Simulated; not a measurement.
# Ti2Ge: which structure is lowest

Which of 2 starting structures gives the lowest energy for Ti2Ge? Each is relaxed alike.

Computed with an electronic-structure code (DFT PBE, scalar-relativistic, plane waves, PAW, unless a step's input says otherwise).

1 further run of the same task is left out (it didn't finish).

### 1 The system as given

The structure is cubic, space group Fm-3m (No. 225). The conventional cell has a = 5.680 Å, b = 5.680 Å, c = 5.680 Å, α = 90.00°, β = 90.00°, γ = 90.00°. Ti (site symmetry -43m) is surrounded by 4 Ge at 2.46 Å. Around Ge (site symmetry m-3m) lie 8 Ti at 2.46 Å.

Coordinates:

```cif
data_structure
_symmetry_space_group_name_H-M 'P 1'
_symmetry_Int_Tables_number 1
_cell_length_a 4.0164
_cell_length_b 4.0164
_cell_length_c 4.0164
_cell_angle_alpha 60.000
_cell_angle_beta 60.000
_cell_angle_gamma 60.000
_cell_volume 45.82
loop_
_atom_site_label
_atom_site_type_symbol
_atom_site_fract_x
_atom_site_fract_y
_atom_site_fract_z
_atom_site_occupancy
Ti1 Ti 0.25000 0.25000 0.25000 1
Ti2 Ti 0.75000 0.75000 0.75000 1
Ge1 Ge 0.00000 0.00000 0.00000 1
```

This is candidate A: fluorite type (Fm-3m, No. 225).

### 2 A first look at the start (candidate A)

Contents of input.yaml:

```yaml
crystal:
  lattice:
    - [0.0, 2.8400559358, 2.8400559358]
    - [2.8400559358, 0.0, 2.8400559358]
    - [2.8400559358, 2.8400559358, 0.0]
  atoms:
    - { symbol: Ti, position: [0.25, 0.25, 0.25] }
    - { symbol: Ti, position: [0.75, 0.75, 0.75] }
    - { symbol: Ge, position: [0.0, 0.0, 0.0] }
basis:
  ecutwfc: 420
kpoints:
  mp_grid: { grid: [6, 6, 6] }
hamiltonian:
  xc: pbe
scf:
  occupations: { method: gaussian, width: 0.1 }
  lower_state_search: "off"
output:
  forces: true
  stress: true
  eigenvalues: true
```

Started as:

```
dft run input.yaml --threads 1 --pin off --max-ram 2560MiB --backend cpu --events-out ev --progress --plain --runs-dir out
```

Log, shortened:

```text
Warning: RAYON_NUM_THREADS=1 ignored (pool sized by the plan → 1); use --threads N
[...]
Pseudopotentials: kind: paw
Pseudopotential: Ti, paw, valence charge 12, recommended cutoff 420 eV (normal), Ti.paw
Pseudopotential: Ge, paw, valence charge 14, recommended cutoff 420 eV (normal), Ge.paw
Functional definition: PBE
[...]
Crystal: 3 atoms, lattice volume = 45.815 Å³
Basis set: ecut = 420 eV, 893 PW (Γ), exchange–correlation on 54×54×54 points (8 copies of the dense FFT grid, shifted against one another)
Bands: 23, of which v1, the nominal top of the filled ones, is band 19 counted from 1 (18 counted from 0)
Symmetry: 48 space group operations
Space group: Fm-3m (ITA 225), of the structure as read, at distance tolerance 3.6e-5 Å
[...]
SCF iter   7: F=-9294.394806 eV  HF=-9294.394806 eV  |F-HF|=1.92e-9  |Δ(HF+E_count)|=   1.67e-7  Δρ=4.78e-6  dr2=5.64e-9  ethr=2.63e-10  ⟨swp⟩=5.0  Hψ=1428  notcnv=0
[...]
SCF converged after 7 iterations
Free energy (F): -9294.394806 eV
[...]
E sigma→0 (E₀):  -9294.383632 eV
Entropy (-TS):   -0.022348 eV (-7.449 meV/atom)
Fermi energy:    14.731575 eV
[...]
--- Forces (eV/Å), atoms counted from 1 ---
  atom   1  Ti     0.00000000     0.00000000    -0.00000000
  atom   2  Ti    -0.00000000    -0.00000000    -0.00000000
  atom   3  Ge    -0.00000000     0.00000000    -0.00000000
[...]
--- Stress (GPa, compression-positive) ---
       30.240609       0.000000      -0.000000
       -0.000000      30.240609       0.000000
       -0.000000       0.000000      30.240609
  P = ⅓ Tr σ = 30.2406 GPa (302.406 kbar)
--- Band table (eV; the first three rows and the last of 16) ---
[... band rows left out ...]
[...]
```

Run time: 1.2 s. Hardware: 1 thread of Intel Xeon Platinum 8375C at 2.90GHz (Ice Lake), shared host; peak memory 0.37 GiB.

The probe gives pressure 30.2 GPa, largest force 0.00 eV/Å, gap on this mesh none (metal). Stress or forces are large, so a loose relaxation on a coarse mesh comes first.

### 3 Coarse relaxation (candidate A)

Changes to input.yaml since step 2:

```diff
@@ -22 +22,6 @@
   eigenvalues: true
+relax:
+  adjacent_minimum: "off"
+  f_tol: 0.04
+  max_steps: 70
+  cell: { stress_tol: 0.4 }
```

Started as:

```
dft run input.yaml --threads 1 --pin off --max-ram 2560MiB --backend cpu --events-out ev --progress --plain --runs-dir out
```

Log:

```text
Warning: RAYON_NUM_THREADS=1 ignored (pool sized by the plan → 1); use --threads N
Engine: dft, x86_64-unknown-linux-gnu
[... 4 set-up lines as earlier in the session ...]
  parameter kappa = 0.804
  parameter beta = 0.06672455060314922
  exchange = pbe_x(kappa = kappa, mu = beta*pi^2/3)
  correlation = pbe_c(beta = beta)
Crystal: 3 atoms, lattice volume = 45.815 Å³
Basis set: ecut = 420 eV, 893 PW (Γ), exchange–correlation on 54×54×54 points (8 copies of the dense FFT grid, shifted against one another)
Bands: 23, of which v1, the nominal top of the filled ones, is band 19 counted from 1 (18 counted from 0)
[... 2 set-up lines as earlier in the session ...]
k-points: 16 of 216
Non-local potential: Ti, projectors of the file, l = 0: 3, l = 1: 2, l = 2: 3, l = 3: 1
Non-local potential: Ge, projectors of the file, l = 0: 2, l = 1: 2, l = 2: 3, l = 3: 1
PAW form: soft (Blöchl's): semilocal exchange-correlation on the pseudo side does not see the compensation charge
PAW one-centre angular grid: Ti, 590 points (default); XC on 64 Gauss nodes
PAW one-centre angular grid: Ge, 590 points (default); XC on 64 Gauss nodes
Initial density: superposition of atomic densities (neutral atoms: chi_scale 0, normalization atom), corrected by the library's trained network
Initial wavefunctions: pseudopotential atomic-orbital guess
Functional: x = pbe(κ = 0.804, μ = 0.2195149727645171), c = pbe(β = 0.06672455060314922)
SCF iter   1: F=—  HF=-9294.396070 eV  |F-HF|=—  |Δ(HF+E_count)|=         —  Δρ=3.92e-3  dr2=8.30e-3  ethr=1.77e-3  ⟨swp⟩=4.5  Hψ=1493  notcnv=0
preconditioner: auto → Kerker (q_TF=auto, 2.645 Å⁻¹)  [metal: Δε(μ)=0.043 eV  Ē_g=13.962 eV  σ=0.100 eV  W_gap=0.23  n_scr=14 (ndim 8)  ℏωp=25.7 eV  f_vac=0.000  D(μ)=4.49/eV (n_scr^D=58)]
SCF iter   2: F=—  HF=-9294.395639 eV  |F-HF|=—  |Δ(HF+E_count)|=   4.31e-4  Δρ=2.64e-3  dr2=4.44e-3  ethr=2.18e-5  ⟨swp⟩=1.5  Hψ=515  notcnv=0
SCF iter   3: F=—  HF=-9294.394858 eV  |F-HF|=—  |Δ(HF+E_count)|=   7.81e-4  Δρ=5.84e-4  dr2=2.68e-4  ethr=1.17e-5  ⟨swp⟩=1.9  Hψ=423  notcnv=0
SCF iter   4: F=—  HF=-9294.394791 eV  |F-HF|=—  |Δ(HF+E_count)|=   6.70e-5  Δρ=3.10e-4  dr2=3.31e-5  ethr=7.06e-7  ⟨swp⟩=2.0  Hψ=522  notcnv=0
SCF iter   5: F=—  HF=-9294.394803 eV  |F-HF|=—  |Δ(HF+E_count)|=   1.23e-5  Δρ=9.22e-5  dr2=2.72e-6  ethr=8.71e-8  ⟨swp⟩=2.0  Hψ=528  notcnv=0
SCF iter   6: F=—  HF=-9294.394806 eV  |F-HF|=—  |Δ(HF+E_count)|=   2.73e-6  Δρ=2.29e-5  dr2=1.86e-7  ethr=7.16e-9  ⟨swp⟩=2.1  Hψ=441  notcnv=0
SCF iter   7: F=-9294.394806 eV  HF=-9294.394806 eV  |F-HF|=1.91e-9  |Δ(HF+E_count)|=   1.67e-7  Δρ=4.77e-6  dr2=5.64e-9  ethr=2.63e-10  ⟨swp⟩=5.0  Hψ=1401  notcnv=0
SCF 1 converged in 7 iterations: F = -9294.394806 eV  dr2 = 5.64e-9
relax step   1: F+E_penalty+E_count = -9294.39480623 eV  Δ(F+E_penalty+E_count) = +0.000e0 eV  max|allowed force component| = 6.939e-18 eV/Å  Δτ_max = 0.0000 Å  P = +30.241 GPa  Ω = 45.815 Å³  (7 SCF iters, dr2 threshold 1.00e-7 eV, accepted)
Crystal: 3 atoms, lattice volume = 52.848 Å³
Basis set: ecut = 420 eV, 1037 PW (Γ), exchange–correlation on 54×54×54 points (8 copies of the dense FFT grid, shifted against one another)
Initial density: handed on by an earlier stage of this run
Initial wavefunctions: those handed on with the density
iter 1 solved again at ethr=4.00e-5 eV; its pass at ethr=3.10e-3 eV (dr2=1.52e-2 eV) is discarded
SCF iter   1: F=—  HF=-9295.115470 eV  |F-HF|=—  |Δ(HF+E_count)|=         —  Δρ=5.96e-3  dr2=1.58e-2  ethr=4.00e-5  ⟨swp⟩=1.6  Hψ=2020  notcnv=0
preconditioner: auto → Kerker (q_TF=auto, 2.582 Å⁻¹)  [metal: Δε(μ)=0.029 eV  Ē_g=13.807 eV  σ=0.100 eV  W_gap=0.16  n_scr=14 (ndim 8)  ℏωp=24.0 eV  f_vac=0.000  D(μ)=4.69/eV (n_scr^D=58)]
SCF iter   2: F=—  HF=-9295.115309 eV  |F-HF|=—  |Δ(HF+E_count)|=   1.61e-4  Δρ=3.66e-3  dr2=7.52e-3  ethr=4.00e-5  ⟨swp⟩=1.0  Hψ=368  notcnv=0
SCF iter   3: F=—  HF=-9295.114825 eV  |F-HF|=—  |Δ(HF+E_count)|=   4.84e-4  Δρ=1.07e-3  dr2=9.61e-4  ethr=1.98e-5  ⟨swp⟩=2.0  Hψ=448  notcnv=0
SCF iter   4: F=—  HF=-9295.114439 eV  |F-HF|=—  |Δ(HF+E_count)|=   3.87e-4  Δρ=6.39e-4  dr2=3.55e-4  ethr=2.53e-6  ⟨swp⟩=2.0  Hψ=464  notcnv=0
SCF iter   5: F=—  HF=-9295.114400 eV  |F-HF|=—  |Δ(HF+E_count)|=   3.84e-5  Δρ=2.33e-4  dr2=4.24e-5  ethr=9.35e-7  ⟨swp⟩=2.0  Hψ=452  notcnv=0
SCF iter   6: F=—  HF=-9295.114359 eV  |F-HF|=—  |Δ(HF+E_count)|=   4.09e-5  Δρ=7.67e-5  dr2=2.63e-6  ethr=1.12e-7  ⟨swp⟩=3.0  Hψ=687  notcnv=0
SCF iter   7: F=—  HF=-9295.114360 eV  |F-HF|=—  |Δ(HF+E_count)|=   8.68e-7  Δρ=2.31e-5  dr2=3.17e-7  ethr=6.93e-9  ⟨swp⟩=2.0  Hψ=544  notcnv=0
SCF iter   8: F=-9295.114360 eV  HF=-9295.114360 eV  |F-HF|=5.42e-10  |Δ(HF+E_count)|=   6.42e-8  Δρ=4.72e-6  dr2=9.73e-9  ethr=7.89e-10  ⟨swp⟩=5.4  Hψ=1500  notcnv=0
SCF 2 converged in 8 iterations: F = -9295.114360 eV  dr2 = 9.73e-9
relax step   2: F+E_penalty+E_count = -9295.11436032 eV  Δ(F+E_penalty+E_count) = -7.196e-1 eV  max|allowed force component| = 9.021e-17 eV/Å  Δτ_max = 0.0000 Å  P = +5.278 GPa  Ω = 52.848 Å³  energy of the carried Pulay correction = -1.244e-3 eV  (8 SCF iters, dr2 threshold 3.00e-7 eV, accepted)
Crystal: 3 atoms, lattice volume = 54.618 Å³
Basis set: ecut = 420 eV, 1067 PW (Γ), exchange–correlation on 54×54×54 points (8 copies of the dense FFT grid, shifted against one another)
iter 1 solved again at ethr=1.95e-6 eV; its pass at ethr=3.10e-3 eV (dr2=7.39e-4 eV) is discarded
SCF iter   1: F=—  HF=-9295.148908 eV  |F-HF|=—  |Δ(HF+E_count)|=         —  Δρ=1.28e-3  dr2=7.80e-4  ethr=1.95e-6  ⟨swp⟩=2.1  Hψ=2221  notcnv=0
preconditioner: auto → Kerker (q_TF=auto, 2.568 Å⁻¹)  [metal: Δε(μ)=0.026 eV  Ē_g=4.240 eV  σ=0.100 eV  W_gap=0.14  n_scr=14 (ndim 8)  ℏωp=17.4 eV  f_vac=0.000  D(μ)=4.76/eV (n_scr^D=58)]
SCF iter   2: F=—  HF=-9295.148857 eV  |F-HF|=—  |Δ(HF+E_count)|=   5.15e-5  Δρ=7.79e-4  dr2=3.49e-4  ethr=1.95e-6  ⟨swp⟩=1.1  Hψ=379  notcnv=0
SCF iter   3: F=—  HF=-9295.148819 eV  |F-HF|=—  |Δ(HF+E_count)|=   3.80e-5  Δρ=2.06e-4  dr2=4.49e-5  ethr=9.20e-7  ⟨swp⟩=2.0  Hψ=546  notcnv=0
SCF iter   4: F=—  HF=-9295.148762 eV  |F-HF|=—  |Δ(HF+E_count)|=   5.70e-5  Δρ=1.23e-4  dr2=1.20e-5  ethr=1.18e-7  ⟨swp⟩=2.0  Hψ=466  notcnv=0
SCF iter   5: F=—  HF=-9295.148759 eV  |F-HF|=—  |Δ(HF+E_count)|=   2.60e-6  Δρ=4.24e-5  dr2=1.67e-6  ethr=3.15e-8  ⟨swp⟩=2.0  Hψ=515  notcnv=0
SCF iter   6: F=-9295.148759 eV  HF=-9295.148759 eV  |F-HF|=3.51e-8  |Δ(HF+E_count)|=   4.01e-7  Δρ=1.64e-5  dr2=1.19e-7  ethr=7.89e-10  ⟨swp⟩=3.1  Hψ=1433  notcnv=0
SCF 3 converged in 6 iterations: F = -9295.148759 eV  dr2 = 1.19e-7
relax step   3: F+E_penalty+E_count = -9295.14875898 eV  Δ(F+E_penalty+E_count) = -3.440e-2 eV  max|allowed force component| = 9.406e-17 eV/Å  Δτ_max = 0.0000 Å  P = +1.105 GPa  Ω = 54.618 Å³  energy of the carried Pulay correction = -1.530e-3 eV  (6 SCF iters, dr2 threshold 3.00e-7 eV, accepted)
Crystal: 3 atoms, lattice volume = 55.149 Å³
iter 1 solved again at ethr=3.51e-7 eV; its pass at ethr=3.10e-3 eV (dr2=1.33e-4 eV) is discarded
SCF iter   1: F=—  HF=-9295.150510 eV  |F-HF|=—  |Δ(HF+E_count)|=         —  Δρ=3.69e-4  dr2=6.73e-5  ethr=3.51e-7  ⟨swp⟩=2.0  Hψ=1936  notcnv=0
preconditioner: auto → Kerker (q_TF=auto, 2.564 Å⁻¹)  [metal: Δε(μ)=0.020 eV  Ē_g=4.216 eV  σ=0.100 eV  W_gap=0.11  n_scr=14 (ndim 8)  ℏωp=17.3 eV  f_vac=0.000  D(μ)=4.78/eV (n_scr^D=58)]
SCF iter   2: F=—  HF=-9295.150445 eV  |F-HF|=—  |Δ(HF+E_count)|=   6.55e-5  Δρ=2.25e-4  dr2=3.00e-5  ethr=1.77e-7  ⟨swp⟩=1.2  Hψ=372  notcnv=0
SCF iter   3: F=—  HF=-9295.150441 eV  |F-HF|=—  |Δ(HF+E_count)|=   3.24e-6  Δρ=5.86e-5  dr2=3.93e-6  ethr=7.90e-8  ⟨swp⟩=2.2  Hψ=546  notcnv=0
SCF iter   4: F=—  HF=-9295.150441 eV  |F-HF|=—  |Δ(HF+E_count)|=   5.12e-7  Δρ=3.05e-5  dr2=7.62e-7  ethr=1.04e-8  ⟨swp⟩=2.0  Hψ=504  notcnv=0
iter 5 did not close the SCF: its close was put off for the readings that it lacked (scf_convergence_deferred on its scf_iter line)
SCF iter   5: F=-9295.150441 eV  HF=-9295.150441 eV  |F-HF|=1.49e-7  |Δ(HF+E_count)|=   1.36e-7  Δρ=1.21e-5  dr2=9.69e-8  ethr=2.01e-9  ⟨swp⟩=2.0  Hψ=516  notcnv=0
SCF iter   6: F=-9295.150441 eV  HF=-9295.150441 eV  |F-HF|=1.55e-9  |Δ(HF+E_count)|=   6.42e-8  Δρ=4.49e-6  dr2=9.35e-9  ethr=2.55e-10  ⟨swp⟩=2.1  Hψ=1249  notcnv=0
SCF 4 converged in 6 iterations: F = -9295.150441 eV  dr2 = 9.35e-9
relax step   4: F+E_penalty+E_count = -9295.15044071 eV  Δ(F+E_penalty+E_count) = -1.682e-3 eV  max|allowed force component| = 8.558e-17 eV/Å  Δτ_max = 0.0000 Å  P = -0.030 GPa  Ω = 55.149 Å³  energy of the carried Pulay correction = -1.614e-3 eV  (6 SCF iters, dr2 threshold 3.00e-7 eV, accepted)
Basis set: ecut = 420 eV, 1067 PW (Γ), exchange–correlation on 60×60×60 points (8 copies of the dense FFT grid, shifted against one another)
Initial wavefunctions: pseudopotential atomic-orbital guess (no wavefunctions were taken with the density)
iter 1 solved again at ethr=2.28e-7 eV; its pass at ethr=3.10e-3 eV (dr2=8.67e-5 eV) is discarded
SCF iter   1: F=—  HF=-9295.141171 eV  |F-HF|=—  |Δ(HF+E_count)|=         —  Δρ=2.39e-3  dr2=8.83e-5  ethr=2.28e-7  ⟨swp⟩=3.1  Hψ=2249  notcnv=0
preconditioner: auto → Kerker (q_TF=auto, 2.564 Å⁻¹)  [metal: Δε(μ)=0.020 eV  Ē_g=4.216 eV  σ=0.100 eV  W_gap=0.11  n_scr=14 (ndim 8)  ℏωp=17.3 eV  f_vac=0.000  D(μ)=4.77/eV (n_scr^D=58)]
SCF iter   2: F=—  HF=-9295.152197 eV  |F-HF|=—  |Δ(HF+E_count)|=   1.10e-2  Δρ=1.22e-3  dr2=2.30e-5  ethr=2.28e-7  ⟨swp⟩=2.0  Hψ=547  notcnv=0
SCF iter   3: F=—  HF=-9295.155535 eV  |F-HF|=—  |Δ(HF+E_count)|=   3.34e-3  Δρ=3.02e-4  dr2=2.23e-6  ethr=6.05e-8  ⟨swp⟩=2.1  Hψ=428  notcnv=0
SCF iter   4: F=—  HF=-9295.155748 eV  |F-HF|=—  |Δ(HF+E_count)|=   2.13e-4  Δρ=1.92e-5  dr2=3.22e-7  ethr=5.88e-9  ⟨swp⟩=2.0  Hψ=544  notcnv=0
SCF iter   5: F=—  HF=-9295.155748 eV  |F-HF|=—  |Δ(HF+E_count)|=   1.61e-7  Δρ=1.19e-5  dr2=1.14e-7  ethr=8.49e-10  ⟨swp⟩=2.0  Hψ=543  notcnv=0
SCF iter   6: F=—  HF=-9295.155748 eV  |F-HF|=—  |Δ(HF+E_count)|=   6.37e-8  Δρ=5.19e-6  dr2=2.45e-8  ethr=2.99e-10  ⟨swp⟩=2.0  Hψ=535  notcnv=0
SCF iter   7: F=-9295.155748 eV  HF=-9295.155748 eV  |F-HF|=2.00e-10  |Δ(HF+E_count)|=   1.05e-8  Δρ=9.20e-7  dr2=6.84e-10  ethr=5.05e-12  ⟨swp⟩=2.9  Hψ=1297  notcnv=0
SCF 5 converged in 7 iterations: F = -9295.155748 eV  dr2 = 6.84e-10
relax step   5: F+E_penalty+E_count = -9295.15574794 eV  Δ(F+E_penalty+E_count) = -5.307e-3 eV  max|allowed force component| = 9.021e-17 eV/Å  Δτ_max = 0.0000 Å  P = +0.221 GPa  Ω = 55.149 Å³  stress off target by 2.21e-1 GPa  SCF on the basis re-selected at this cell (its energy is not comparable with the rows above)  (7 SCF iters)
basis re-selected at this cell: Δ(F+E_penalty+E_count) = -5.307e-3 eV, ΔP = +0.251 GPa vs the last step (what re-selecting the basis moved, of the pressure what is left beyond the Pulay correction that the steps carried, after the strain that the cell walked since its last selection, with what the two solves' SCF thresholds leave and, on support functions, any second-order correction that the steps lacked; it is no measure of the basis error at this ecutwfc). The dense FFT grid was sized anew with the basis: this SCF ran on 30×30×30 points, the steps before it on 27×27×27, so part of this shift can come from that change (see relax.cell in the input reference). This SCF's stress stands 2.21e-1 GPa from its target on what of the cell is left free (relax.cell.stress_tol is 4.00e-1 GPa) and its largest allowed force component is 9.02e-17 eV/Å (relax.f_tol is 4.00e-2 eV/Å): within both
SCF converged after 7 iterations
Free energy (F): -9295.155748 eV
Harris-Foulkes:  -9295.155748 eV  (|F-HF|=2.00e-10)
Internal energy: -9295.131868 eV  (E = F + TS)
E sigma→0 (E₀):  -9295.143808 eV
Entropy (-TS):   -0.023880 eV (-7.960 meV/atom)
Fermi energy:    11.854600 eV
--- Per-component energies (eV) ---
  E_band       = -447.999422
  E_kinetic    = 657.632818
  E_local      = -4107.402828  (includes V_loc(G=0)·N_el)
  E_nonlocal   = 436.912303
  E_hartree    = 1765.510298
  E_xc         = -271.337707
  E_vxc        = -309.670357  (∫ρ·V_xc dr)
  E_paw        = -4116.125907  (= ΣΔE_a)
  E_vpaw       = -656.492032  (= ΣTr[D̂ρ^β])
  E_aug_tail   = 0.000602  (compensation charges beyond the density's cutoff)
  E_ewald      = -3660.321448
  E_smearing   = -0.023880  (= −TS)
  E_closure    = -0.000000  (closes the sum)
  Σ components = -9295.155748   (vs F -9295.155748, Δ=0.00e0)
--- Forces (eV/Å), atoms counted from 1 ---
  atom   1  Ti     0.00000000     0.00000000     0.00000000
  atom   2  Ti    -0.00000000    -0.00000000    -0.00000000
  atom   3  Ge    -0.00000000     0.00000000    -0.00000000
  max |Σ_I F_I| component: 4.63e-18 eV/Å
--- Stress (GPa, compression-positive) ---
        0.220552      -0.000000      -0.000000
       -0.000000       0.220552      -0.000000
       -0.000000      -0.000000       0.220552
  P = ⅓ Tr σ = 0.2206 GPa (2.206 kbar)
--- Band table (eV; the first three rows and the last of 16) ---
  k-point 0: bands = ["-45.0283", "-44.9493", "-21.3699", "-21.3699", "-21.3699", "-21.1699", "-21.1699", "-21.1699", "-11.8515", "-11.8515", "-11.8515", "-11.8254", "-11.8254", "1.9202", "9.0716", "9.0716", "9.0716", "10.8045", "10.8045", "14.1710", "14.1710", "14.1710", "14.4299"]
  k-point 1: bands = ["-45.0228", "-44.9544", "-21.3585", "-21.3571", "-21.3571", "-21.1877", "-21.1840", "-21.1840", "-11.8541", "-11.8521", "-11.8521", "-11.8250", "-11.8250", "2.1740", "8.6865", "9.2205", "9.2205", "10.9611", "10.9611", "13.7521", "13.9190", "13.9190", "14.4603"]
  k-point 2: bands = ["-45.0081", "-44.9686", "-21.3276", "-21.3219", "-21.3219", "-21.2314", "-21.2220", "-21.2220", "-11.8594", "-11.8535", "-11.8535", "-11.8242", "-11.8242", "2.7671", "8.0130", "9.5553", "9.5553", "11.4368", "11.4368", "12.9737", "13.2566", "13.2566", "13.5132"]
  k-point 15: bands = ["-44.9945", "-44.9814", "-21.4306", "-21.4090", "-21.3375", "-21.2118", "-21.1423", "-21.1291", "-11.8620", "-11.8580", "-11.8558", "-11.8241", "-11.8226", "3.5090", "7.9589", "9.2251", "10.0663", "10.6728", "11.6010", "11.7193", "13.0544", "13.1008", "13.2982"]
--- Relaxed structure (4 steps of the walk, 4 accepted, 1 SCFs on fresh bases) ---
  F+E_penalty+E_count = -9295.15574794 eV   max|allowed force component| = 9.021e-17 eV/Å   (the final SCF, on the basis selected at the relaxed cell)
  cell:  # Å, volume = 55.1485 Å³
    - [3.5667604245099546e-34, 3.0211199021765163, 3.0211199021765163]
    - [3.0211199021765163, 7.579365897449149e-34, 3.0211199021765163]
    - [3.0211199021765163, 3.0211199021765163, 4.012605475905277e-34]
  atoms:
    - { symbol: Ti, position: [0.25, 0.25, 0.25] }
    - { symbol: Ti, position: [0.7499999999999999, 0.7499999999999999, 0.7499999999999999] }
    - { symbol: Ge, position: [-1.3222082673348418e-33, 1.1116462402103519e-33, 6.8905054752745765e-34] }
```

It took 6.1 s on 1 thread of Intel Xeon Platinum 8375C at 2.90GHz (Ice Lake), shared host; peak memory 0.4 GiB.

Step by step:

```csv
step,energy from step 1 (eV/cell),largest force component (eV/Å),pressure (GPa),volume (Å³)
1,0.0000,0.0000,30.24,45.82
2,-0.7196,0.0000,5.28,52.85
3,-0.7540,0.0000,1.10,54.62
4,-0.7556,0.0000,-0.03,55.15
5,-0.7609,0.0000,0.22,55.15
```

Step 1 is the start. Step 5 repeats the geometry before it on a plane-wave basis chosen anew for that cell, so its energy need not be comparable with the rows above.

Lengths and angles in the start's conventional setting:

|  | before | after | change |
| --- | --- | --- | --- |
| a (Å) | 5.680 | 6.042 | +6.4 % |
| b (Å) | 5.680 | 6.042 | +6.4 % |
| c (Å) | 5.680 | 6.042 | +6.4 % |
| volume (Å³/atom) | 15.27 | 18.38 | +20.4 % |
| shortest distance (Å) | 2.460 | 2.616 | +6.4 % |
| space group (0.01 Å) | Fm-3m | Fm-3m | same |

Forces and stress were held to the start's 48 operations: a distortion of lower symmetry was not tested.

### 4 Relaxing cell and atoms (candidate A)

Contents of input.yaml:

```yaml
crystal:
  lattice:
    - [0.0, 3.0211199022, 3.0211199022]
    - [3.0211199022, 0.0, 3.0211199022]
    - [3.0211199022, 3.0211199022, 0.0]
  atoms:
    - { symbol: Ti, position: [0.25, 0.25, 0.25] }
    - { symbol: Ti, position: [0.75, 0.75, 0.75] }
    - { symbol: Ge, position: [0.0, 0.0, 0.0] }
basis:
  ecutwfc: 420
kpoints:
  mp_grid: { grid: [14, 14, 14] }
hamiltonian:
  xc: pbe
scf:
  occupations: { method: gaussian, width: 0.1 }
output:
  forces: true
  stress: true
  eigenvalues: true
relax:
  adjacent_minimum: "off"
  f_tol: 0.01
  max_steps: 80
  cell: { stress_tol: 0.05 }
```

Started as:

```
dft run input.yaml --threads 1 --pin off --max-ram 2560MiB --backend cpu --events-out ev --progress --plain --runs-dir out
```

Log, shortened:

```text
Warning: RAYON_NUM_THREADS=1 ignored (pool sized by the plan → 1); use --threads N
[...]
[... 4 set-up lines as earlier in the session ...]
[...]
Crystal: 3 atoms, lattice volume = 55.149 Å³
[...]
  cell:  # Å, volume = 55.2228 Å³
    - [-2.5476860164477947e-35, 3.0224765140278573, 3.0224765140278573]
    - [3.0224765140278573, 1.528611609868677e-34, 3.0224765140278573]
    - [3.0224765140278573, 3.0224765140278573, 2.5476860164477947e-35]
  atoms:
    - { symbol: Ti, position: [0.25, 0.25, 0.25] }
    - { symbol: Ti, position: [0.75, 0.75, 0.75] }
    - { symbol: Ge, position: [-3.9843046757776e-36, 9.07536065038231e-36, 1.1731563767567375e-35] }
```

Run time: 21 s. Hardware: 1 thread of Intel Xeon Platinum 8375C at 2.90GHz (Ice Lake), shared host; peak memory 0.49 GiB.

Relaxation path:

```csv
step,E - E(step 1) (eV/cell),largest force component (eV/Å),pressure (GPa),volume (Å³)
1,0.0000,0.0000,0.11,55.15
2,0.0000,0.0000,-0.04,55.22
3,0.0000,0.0000,-0.04,55.22
```

Step 1 is the start. Step 3 repeats the geometry before it on a plane-wave basis chosen anew for that cell, so its energy need not be comparable with the rows above.

Lengths and angles in the start's conventional setting:

|  | before | after | change |
| --- | --- | --- | --- |
| a (Å) | 6.042 | 6.045 | 0.0 % |
| b (Å) | 6.042 | 6.045 | 0.0 % |
| c (Å) | 6.042 | 6.045 | 0.0 % |
| volume (Å³/atom) | 18.38 | 18.41 | +0.1 % |
| shortest distance (Å) | 2.616 | 2.618 | 0.0 % |
| space group (0.01 Å) | Fm-3m | Fm-3m | same |

The run keeps the 48 symmetry operations of the start, so it could not have lowered the symmetry.

### 5 Candidate B: CaCl2 type (Pnnm, No. 58)

Symmetry: Pnnm, No. 58, orthorhombic system. The conventional cell has a = 5.219 Å, b = 5.378 Å, c = 3.513 Å, α = 90.00°, β = 90.00°, γ = 90.00°. Around Ti (site symmetry m) lie 3 Ge at 2.26 to 2.31 Å. Around Ge (site symmetry 2/m) lie 6 Ti at 2.26 to 2.31 Å.

```cif
data_structure
_symmetry_space_group_name_H-M 'P 1'
_symmetry_Int_Tables_number 1
_cell_length_a 5.2186
_cell_length_b 5.3775
_cell_length_c 3.5125
_cell_angle_alpha 90.000
_cell_angle_beta 90.000
_cell_angle_gamma 90.000
_cell_volume 98.57
loop_
_atom_site_label
_atom_site_type_symbol
_atom_site_fract_x
_atom_site_fract_y
_atom_site_fract_z
_atom_site_occupancy
Ti1 Ti 0.22500 0.82500 0.50000 1
Ti2 Ti 0.72500 0.67500 0.00000 1
Ti3 Ti 0.77500 0.17500 0.50000 1
Ti4 Ti 0.27500 0.32500 0.00000 1
Ge1 Ge 0.50000 0.50000 0.50000 1
Ge2 Ge 0.00000 0.00000 0.00000 1
```

(Continued in part 2 of 3.)
